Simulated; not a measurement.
# LaH3: the cost of one run

Program: an electronic-structure code. Level of theory: DFT PBE + D4, scalar-relativistic, plane waves, PAW. These are calculated values, not measurements.

1 further run of the same task is left out (set aside as unsound or not needed).

## Step 1: The starting structure

It takes space group I4/mmm (No. 139, tetragonal). The conventional cell has a = 3.913 Å, b = 3.913 Å, c = 5.624 Å, α = 90.00°, β = 90.00°, γ = 90.00°. H (site symmetry -4m2) has 4 La at 2.41 Å and 4 H at 2.41 Å as nearest neighbours. H (site symmetry 4/mmm) has 8 H at 2.41 Å and 6 La at 2.77 to 2.81 Å as nearest neighbours. La (site symmetry 4/mmm) is surrounded by 14 H at 2.41 to 2.81 Å.

As a file:

```
CELL_PARAMETERS angstrom
-1.95671 1.95671 2.81216
1.95671 -1.95671 2.81216
1.95671 1.95671 -2.81216
ATOMIC_POSITIONS crystal
H 0.75000 0.25000 0.50000
H 0.25000 0.75000 0.50000
H 0.50000 0.50000 0.00000
La 0.00000 0.00000 0.00000
```

This cell comes from an earlier session at PBE: 10.767 Å³/atom at 0.20 GPa, on a 8×8×8 mesh, a metal on this mesh.

## Step 2: At the given cell

The input, input.yaml:

```yaml
crystal:
  lattice:
    - [-1.9567115071, 1.9567115071, 2.8121605182]
    - [1.9567115071, -1.9567115071, 2.8121605182]
    - [1.9567115071, 1.9567115071, -2.8121605182]
  atoms:
    - { symbol: H, position: [0.75, 0.25, 0.5] }
    - { symbol: H, position: [0.25, 0.75, 0.5] }
    - { symbol: H, position: [0.5, 0.5, 0.0] }
    - { symbol: La, position: [0.0, 0.0, 0.0] }
basis:
  ecutwfc: 420
  ecutrho_ratio: 4
kpoints:
  mp_grid: { grid: [8, 8, 8] }
hamiltonian:
  xc: pbe
  dispersion: d4
scf:
  occupations: { method: gaussian, width: 0.05 }
output:
  forces: true
  stress: true
  eigenvalues: true
relax:
  f_tol: 0.02
  max_steps: 40
  cell: { stress_tol: 0.2, fix: [volume] }
```

The run is started by

```bash
> dft run input.yaml --threads 4 --pin off --max-ram 6144MiB --backend cpu --events-out ev --progress --plain --runs-dir out
```

Q: Estimate wall time and peak memory on 4 threads of Arm Neoverse V1, shared host.

About 1.7 s, with a peak of 0.35 GiB.
